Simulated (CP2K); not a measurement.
# AM1 run of CH4BNS (SMILES NBC=S)

Aim: the energy change on altering one bond length of CH4BNS at AM1, from 2 runs. 

Program for the calculation: CP2K 2026.2.

1 further run of the same task is left out (it didn't finish).

**1. The structure to begin with**

CH4BNS has 8 atoms, charge 0, and is taken as a singlet. As SMILES, `NBC=S`. The shape is that of a GFN2-xTB optimisation. This is one conformer, not always the lowest.

Bond lengths: N1–B2 1.375 Å, B2–C3 1.570 Å, C3–S4 1.630 Å, N1–H5 1.010 Å, N1–H6 1.006 Å, B2–H7 1.170 Å, C3–H8 1.089 Å. Angles: N1–B2–C3 117.0°, B2–C3–S4 124.1°, N1–B2–H7 121.5°, C3–B2–H7 121.6°, B2–N1–H5 120.8°, B2–N1–H6 125.6°, B2–C3–H8 120.2°, S4–C3–H8 115.7°, H5–N1–H6 113.6°.

**2. Energy and forces at AM1**

calc.inp reads:

```
&FORCE_EVAL
   METHOD QUICKSTEP
   &DFT
      CHARGE 0
      MULTIPLICITY 1
      &QS
         METHOD AM1
         EPS_DEFAULT 1.0E-10
         &SE
            &COULOMB
               CUTOFF [angstrom] 50
               RC_RANGE [angstrom] 0
            &END COULOMB
            &EXCHANGE
               CUTOFF [angstrom] 50
               RC_RANGE [angstrom] 0
            &END EXCHANGE
         &END SE
      &END QS
      # no periodic images
      &POISSON
         PERIODIC NONE
         POISSON_SOLVER ANALYTIC
      &END POISSON
      &SCF
         SCF_GUESS ATOMIC
         EPS_SCF 1.0E-07
         MAX_SCF 150
         ADDED_MOS 4
         &DIAGONALIZATION
            ALGORITHM STANDARD
         &END DIAGONALIZATION
         &MIXING
            METHOD DIRECT_P_MIXING
            ALPHA 0.4
         &END MIXING
      &END SCF
      # extra output
      &PRINT
         &MOMENTS
            PERIODIC F
            REFERENCE COM
            MAX_MOMENT 1
         &END MOMENTS
         &MO ON
            ENERGIES T
            OCCUPATION_NUMBERS T
            NDIGITS 6
            &EACH
               QS_SCF 0
            &END EACH
            ADD_LAST NUMERIC
         &END MO
         &HIRSHFELD OFF
         &END HIRSHFELD
      &END PRINT
   &END DFT
   &SUBSYS
      &CELL
         ABC [angstrom] 14.3 16.1 14.1
         PERIODIC NONE
      &END CELL
      &COORD
         N     -0.575930     1.043100    -0.381280
         B      0.354760     0.385680     0.388030
         C      0.436250    -1.173850     0.229080
         S     -0.518370    -2.040860    -0.767410
         H     -1.174780     0.534350    -1.016040
         H     -0.738210     2.035430    -0.383570
         H      1.053750     0.962940     1.127070
         H      1.162540    -1.746790     0.804120
      &END COORD
      &TOPOLOGY
         &CENTER_COORDINATES
         &END CENTER_COORDINATES
      &END TOPOLOGY
   &END SUBSYS
   &PRINT
      &FORCES ON
      &END FORCES
   &END PRINT
&END FORCE_EVAL

&GLOBAL
   PROJECT_NAME calc
   RUN_TYPE ENERGY_FORCE
   PRINT_LEVEL MEDIUM
&END GLOBAL
```

Command:

```sh
OMP_NUM_THREADS=1 cp2k.psmp calc.inp > calc.out
```

Output:

```text
CP2K| version string:                                       CP2K version 2026.2
[...]
 GLOBAL| Method name                                                        CP2K
[...]
 GLOBAL| Run type                                                   ENERGY_FORCE
[...]
                             - Atoms:                                          8
[...]
                             - Spherical basis functions:                     20
[...]
 Number of electrons:                                                         22
[...]
     1 P_Mix/Diag. 0.40E+00    0.0     0.79334172       -18.5347209012 -1.85E+01
[...]
    22 DIIS/Diag.  0.33E-07    0.0     0.00000004       -24.0396195944 -2.13E-14
  *** SCF run converged in    22 steps ***
  Core-core repulsion energy [eV]:                           1178.19648764337830
  Core Hamiltonian energy [eV]:                             -1033.88534206429267
  Two-electron integral energy [eV]:                        -1596.92492425687351
  Electronic energy [eV]:                                   -1832.34780419272943
  Total energy [eV]:                                         -654.15131654935124
  Atomic reference energy [eV]:                               654.37064786986275
  Heat of formation [kcal/mol]:                                 5.05790080842614
[...]
 SE_DIPOLE| Moment [Debye]         -0.24954750      -2.58131391      -0.58246012
 SE_DIPOLE| Derivative [a.u.]       0.00000000       0.00000000       0.00000000
 ENERGY| Total FORCE_EVAL ( QS ) energy [hartree]            -24.039619594419900
 FORCES| Atomic forces [hartree/bohr]
 FORCES|   Atom     x               y               z               |f|
 FORCES|      1  9.29910516E-03 -6.51104644E-03  7.58817469E-03   1.36545772E-02
 FORCES|      2 -4.11976117E-02 -1.82292884E-03 -3.87556639E-02   5.65912340E-02
 FORCES|      3 -4.09915843E-02 -2.72814186E-02 -4.12433189E-02   6.42308115E-02
 FORCES|      4  3.35612954E-02  3.50316435E-02  3.57298259E-02   6.02511166E-02
 FORCES|      5  1.19531554E-02  4.23407273E-03  1.18265103E-02   1.73398858E-02
 FORCES|      6  9.50094822E-03 -1.84144596E-02  6.11547714E-03   2.16046152E-02
 FORCES|      7  1.11224370E-02  6.89232568E-03  1.14422277E-02   1.73820981E-02
 FORCES|      8  6.75225491E-03  7.87181154E-03  7.29676711E-03   1.26807403E-02
 FORCES| Sum     4.71844785E-16  3.60822483E-16  1.66533454E-16
 FORCES| Total atomic force                                       6.16898498E-16
[...]
```

It took 1 s on 1 thread of Intel Xeon Platinum 8259CL at 2.50GHz (Skylake/Cascade Lake), shared host; peak memory 0.19 GiB.

**3. The distorted shape, same level**

mol.inp reads:

```
&GLOBAL
  PROJECT_NAME mol
  RUN_TYPE ENERGY_FORCE
  PRINT_LEVEL MEDIUM
&END GLOBAL

&FORCE_EVAL
  METHOD QUICKSTEP
  &DFT
    ! Quickstep
    &QS
      METHOD AM1
      EPS_DEFAULT 1.0E-10
      &SE
        &COULOMB
          CUTOFF [angstrom] 50
          RC_RANGE [angstrom] 0
        &END COULOMB
        &EXCHANGE
          CUTOFF [angstrom] 50
          RC_RANGE [angstrom] 0
        &END EXCHANGE
      &END SE
    &END QS
    &POISSON
      PERIODIC NONE
      POISSON_SOLVER ANALYTIC
    &END POISSON
    ! self-consistent field
    &SCF
      SCF_GUESS ATOMIC
      EPS_SCF 1.0E-07
      MAX_SCF 150
      ADDED_MOS 4
      &DIAGONALIZATION
        ALGORITHM STANDARD
      &END DIAGONALIZATION
      &MIXING
        METHOD DIRECT_P_MIXING
        ALPHA 0.4
      &END MIXING
    &END SCF
    &PRINT
      &MOMENTS
        PERIODIC F
        REFERENCE COM
        MAX_MOMENT 1
      &END MOMENTS
      &MO ON
        ENERGIES T
        OCCUPATION_NUMBERS T
        NDIGITS 6
        &EACH
          QS_SCF 0
        &END EACH
        ADD_LAST NUMERIC
      &END MO
      &HIRSHFELD OFF
      &END HIRSHFELD
    &END PRINT
  &END DFT
  ! structure
  &SUBSYS
    &CELL
      ABC 14.3 16 14.1
      PERIODIC NONE
    &END CELL
    &COORD
      N     -0.592152     1.142296    -0.381509
      B      0.338538     0.484876     0.387801
      C      0.420028    -1.074654     0.228851
      S     -0.534592    -1.941664    -0.767639
      H     -1.191002     0.633546    -1.016269
      H     -0.738210     2.035430    -0.383570
      H      1.037528     1.062136     1.126841
      H      1.146318    -1.647594     0.803891
    &END COORD
    &TOPOLOGY
      &CENTER_COORDINATES
      &END CENTER_COORDINATES
    &END TOPOLOGY
  &END SUBSYS
  &PRINT
    &FORCES ON
    &END FORCES
  &END PRINT
&END FORCE_EVAL
```

Command:

```sh
OMP_NUM_THREADS=1 cp2k.psmp -i mol.inp -o mol.out
```

Output:

```text
CP2K| version string:                                       CP2K version 2026.2
[...]
 GLOBAL| Method name                                                        CP2K
[...]
 GLOBAL| Run type                                                   ENERGY_FORCE
[...]
                             - Atoms:                                          8
[...]
                             - Spherical basis functions:                     20
[...]
 Number of electrons:                                                         22
[...]
     1 P_Mix/Diag. 0.40E+00    0.0     0.79245134       -18.4699969168 -1.85E+01
[...]
    22 DIIS/Diag.  0.31E-07    0.0     0.00000004       -24.0347080322 -3.55E-14
  *** SCF run converged in    22 steps ***
  Core-core repulsion energy [eV]:                           1184.03384993109012
  Core Hamiltonian energy [eV]:                             -1034.60995096030592
  Two-electron integral energy [eV]:                        -1606.88313022891748
  Electronic energy [eV]:                                   -1838.05151607476478
  Total energy [eV]:                                         -654.01766614367432
  Atomic reference energy [eV]:                               654.37064786986275
  Heat of formation [kcal/mol]:                                 8.13995262548004
[...]
 SE_DIPOLE| Moment [Debye]         -0.28045034      -2.44984749      -0.59175893
 SE_DIPOLE| Derivative [a.u.]       0.00000000       0.00000000       0.00000000
 ENERGY| Total FORCE_EVAL ( QS ) energy [hartree]            -24.034708032171412
 FORCES| Atomic forces [hartree/bohr]
 FORCES|   Atom     x               y               z               |f|
 FORCES|      1  2.29047580E-02 -9.55594376E-02  6.89983730E-03   9.85080800E-02
 FORCES|      2 -3.95357368E-02 -5.45639441E-03 -3.77513548E-02   5.49364316E-02
 FORCES|      3 -4.08503097E-02 -2.74710180E-02 -4.11391705E-02   6.41547815E-02
 FORCES|      4  3.36638081E-02  3.51347382E-02  3.58388981E-02   6.04328422E-02
 FORCES|      5  1.11745704E-02 -1.34034135E-04  1.04445641E-02   1.52963364E-02
 FORCES|      6 -5.24574908E-03  7.87124570E-02  6.95285961E-03   7.91928723E-02
 FORCES|      7  1.11416680E-02  6.94599993E-03  1.14688869E-02   1.74332742E-02
 FORCES|      8  6.74699115E-03  7.82768910E-03  7.28547936E-03   1.26440822E-02
 FORCES| Sum    -5.55111512E-17  4.16333634E-16  6.03683770E-16
 FORCES| Total atomic force                                       7.35424555E-16
[...]
```

It took 1.1 s on 1 thread of Intel Xeon Platinum 8259CL at 2.50GHz (Skylake/Cascade Lake), shared host; peak memory 0.19 GiB.

**4. Summary of results**

Level: AM1.

| quantity | value |
| --- | --- |
| first shape: total energy | -24.03962 Eh |
| first shape: dipole moment | 2.66 D |
| first shape: HOMO energy | -8.57 eV |
| first shape: LUMO energy | -1.12 eV |
| first shape: HOMO–LUMO gap | 7.45 eV |
| first shape: heat of formation at this unrelaxed shape | 5.1 kcal/mol |
| first shape: largest force on an atom | 3.303 eV/Å |
| distorted shape: total energy | -24.03471 Eh |
| distorted shape: dipole moment | 2.54 D |
| distorted shape: HOMO energy | -8.59 eV |
| distorted shape: LUMO energy | -1.14 eV |
| distorted shape: HOMO–LUMO gap | 7.45 eV |
| distorted shape: heat of formation at this unrelaxed shape | 8.1 kcal/mol |
| distorted shape: largest force on an atom | 5.065 eV/Å |
| energy change with the N1–H6 bond shortened from 1.006 to 0.905 Å | 0.134 eV |

What this shows: With the N1–H6 bond shortened from 1.006 to 0.905 Å the energy rises by 0.13 eV (12.9 kJ/mol). The first shape isn't relaxed at this level, so the change isn't measured from a minimum. The largest force (first shape) is 3.30 eV/Å: the shape isn't a stationary point for this species at this level.
